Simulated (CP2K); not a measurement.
# CH6AlOSi (SMILES [CH3][Al][O][SiH3]) at GFN2-xTB

Aim: the vertical ionisation energy of CH6AlOSi at GFN2-xTB, from 2 runs. 

Program for the calculation: CP2K 2026.2.

4 further runs of the same task are left out: 1 that didn't finish, 3 set aside as unsound or not needed. Runs told in other sessions of the task aren't counted.

## (1) Starting point

CH6AlOSi has 10 atoms, charge 0, and is taken as a doublet. As SMILES, `[CH3][Al][O][SiH3]`. The shape is that of a PBE0-D4/def2-TZVP optimisation. This is one conformer, not always the lowest.

Bond lengths: C1–Al2 1.967 Å, Al2–O3 1.696 Å, O3–Si4 1.625 Å, C1–H5 1.095 Å, C1–H6 1.095 Å, C1–H7 1.091 Å, Si4–H8 1.489 Å, Si4–H9 1.487 Å, Si4–H10 1.488 Å. Some angles: C1–Al2–O3 116.4°, Al2–O3–Si4 163.5°, Al2–C1–H5 108.9°, Al2–C1–H6 109.0°, Al2–C1–H7 113.2°, O3–Si4–H8 111.1°, O3–Si4–H9 110.0°, O3–Si4–H10 110.0°, H5–C1–H6 107.8°, H5–C1–H7 108.9°.

## (2) A single-point energy at GFN2-xTB

molecule.xyz

```xyz
10

C      0.243800     1.981800    -1.341400
Al     1.086500     0.300600    -0.766100
O      0.194200    -0.660700     0.309100
Si    -0.287900    -1.859400     1.294000
H     -0.701000     1.751800    -1.844500
H      0.014800     2.586100    -0.457700
H      0.869800     2.566000    -2.016900
H      0.686800    -2.984600     1.283800
H     -1.611000    -2.377800     0.854700
H     -0.413000    -1.355000     2.687900
```

qs.inp

```
&GLOBAL
  PROJECT qs
  RUN_TYPE ENERGY
  PRINT_LEVEL MEDIUM
&END

&FORCE_EVAL
  METHOD QUICKSTEP
  &DFT
    CHARGE 0
    MULTIPLICITY 2
    UKS T
    &QS
      METHOD XTB
      EPS_DEFAULT 1.0E-10
      &XTB
        GFN_TYPE TBLITE
        &TBLITE
          METHOD GFN2
        &END
        CHECK_ATOMIC_CHARGES F
      &END
    &END
    &POISSON
      PERIODIC NONE
      POISSON_SOLVER ANALYTIC
    &END
    &SCF
      SCF_GUESS ATOMIC
      EPS_SCF 1.0E-07
      MAX_SCF 150
      ADDED_MOS 4
      &DIAGONALIZATION
        ALGORITHM STANDARD
      &END
      &MIXING
        METHOD DIRECT_P_MIXING
        ALPHA 0.4
      &END
      &SMEAR ON
        METHOD FERMI_DIRAC
        ELECTRONIC_TEMPERATURE [K] 300
        FIXED_MAGNETIC_MOMENT 1.0
      &END
    &END
    &PRINT
      &MOMENTS
        PERIODIC F
        REFERENCE COM
        MAX_MOMENT 1
      &END
      &MO ON
        ENERGIES T
        OCCUPATION_NUMBERS T
        NDIGITS 6
        &EACH
          QS_SCF 0
        &END
        ADD_LAST NUMERIC
      &END
      &HIRSHFELD OFF
      &END
    &END
  &END
  &SUBSYS
    &CELL
      ABC [angstrom] 12.7 15.6 14.7
      PERIODIC NONE
    &END
    &TOPOLOGY
      COORD_FILE_NAME molecule.xyz
      COORD_FILE_FORMAT XYZ
      &CENTER_COORDINATES
      &END
    &END
  &END
&END
```

On the command line:

```
$ OMP_NUM_THREADS=1 cp2k.psmp qs.inp > qs.out
```

Output:

```text
CP2K| version string:                                       CP2K version 2026.2
[...]
 GLOBAL| Method name                                                        CP2K
[...]
 GLOBAL| Run type                                                         ENERGY
[...]
                             - Atoms:                                         10
[...]
                             - Spherical basis functions:                     32
[...]
 Number of electrons:                                                         12
[...]
  *** SCF run converged in    22 steps ***
[...]
  Fermi energy:                                                -0.27531660710245
[...]
 TB_DIPOLE| Moment [Debye]          0.97292544       0.37724701      -0.76698650
 TB_DIPOLE| Derivative [a.u.]       0.00000000       0.00000000       0.00000000
[...]
 ENERGY| Total FORCE_EVAL ( QS ) energy [hartree]            -12.116160522180911
[...]
```

It took 0.3 s on 1 thread of Arm Neoverse V2, shared host.

## (3) The singlet cation, same level

molecule.xyz is that of step 2.

molecule.inp

```
&GLOBAL
    PROJECT_NAME molecule
    RUN_TYPE ENERGY
    PRINT_LEVEL MEDIUM
&END

&FORCE_EVAL
    METHOD QS
    &DFT
        CHARGE 1
        &QS
            METHOD XTB
            EPS_DEFAULT 1.0E-10
            &XTB
                GFN_TYPE TBLITE
                &TBLITE
                    METHOD GFN2
                &END
                CHECK_ATOMIC_CHARGES F
            &END
        &END
        &POISSON
            PERIODIC NONE
            POISSON_SOLVER ANALYTIC
        &END
        &SCF
            SCF_GUESS ATOMIC
            EPS_SCF 1.0E-07
            MAX_SCF 150
            ADDED_MOS 4
            &DIAGONALIZATION
                ALGORITHM STANDARD
            &END
            &MIXING
                METHOD DIRECT_P_MIXING
                ALPHA 0.4
            &END
            &SMEAR ON
                METHOD FERMI_DIRAC
                ELECTRONIC_TEMPERATURE [K] 300
            &END
        &END
        ! extra output
        &PRINT
            &MOMENTS
                PERIODIC F
                REFERENCE COM
                MAX_MOMENT 1
            &END
            &MO ON
                ENERGIES T
                OCCUPATION_NUMBERS T
                NDIGITS 6
                &EACH
                    QS_SCF 0
                &END
                ADD_LAST NUMERIC
            &END
            &HIRSHFELD OFF
            &END
        &END
    &END
    ! structure
    &SUBSYS
        &CELL
            ABC 12.7 15.6 14.7
            PERIODIC NONE
        &END
        &TOPOLOGY
            COORD_FILE_NAME molecule.xyz
            COORD_FILE_FORMAT XYZ
            &CENTER_COORDINATES
            &END
        &END
    &END
&END
```

On the command line:

```
$ OMP_NUM_THREADS=1 cp2k.psmp molecule.inp > molecule.out
```

Output:

```text
CP2K| version string:                                       CP2K version 2026.2
[...]
 GLOBAL| Method name                                                        CP2K
[...]
 GLOBAL| Run type                                                         ENERGY
[...]
                             - Atoms:                                         10
[...]
                             - Spherical basis functions:                     32
[...]
 Number of electrons:                                                         22
[...]
  *** SCF run converged in    31 steps ***
[...]
  Fermi energy:                                                -0.55330000325101
[...]
 TB_DIPOLE| Moment [Debye]          0.83104862       3.09707703      -2.41737406
 TB_DIPOLE| Derivative [a.u.]       0.00000000       0.00000000       0.00000000
[...]
 ENERGY| Total FORCE_EVAL ( QS ) energy [hartree]            -11.685133198758876
[...]
```

Run time: 0.28 s. Hardware: 1 thread of Arm Neoverse V2, shared host.

## (4) Outcome

Level: GFN2-xTB.

| quantity | value |
| --- | --- |
| doublet CH6AlOSi: total energy | -12.11616 Eh |
| doublet CH6AlOSi: dipole moment (from atomic charges alone) | 1.30 D |
| doublet CH6AlOSi: HOMO energy (highest over α and β) | -8.29 eV |
| doublet CH6AlOSi: LUMO energy (lowest over α and β) | -7.79 eV |
| doublet CH6AlOSi: dispersion energy | -13.83 kJ/mol |
| singlet cation: total energy | -11.68513 Eh |
| singlet cation: HOMO energy | -15.28 eV |
| singlet cation: LUMO energy | -14.83 eV |
| singlet cation: HOMO–LUMO gap | 0.44 eV |
| singlet cation: dispersion energy | -11.26 kJ/mol |
| vertical ionisation energy (to the singlet cation) | 11.729 eV |

What this shows: Removing an electron at fixed nuclei costs 11.73 eV (270 kcal/mol). Only the singlet of the ionised species was computed; a triplet could lie lower. No empirical shift is applied, and without it xTB methods put this difference several eV too high. The dipole (doublet CH6AlOSi) comes from point charges on the atoms alone, without atomic dipoles, so it is partial.
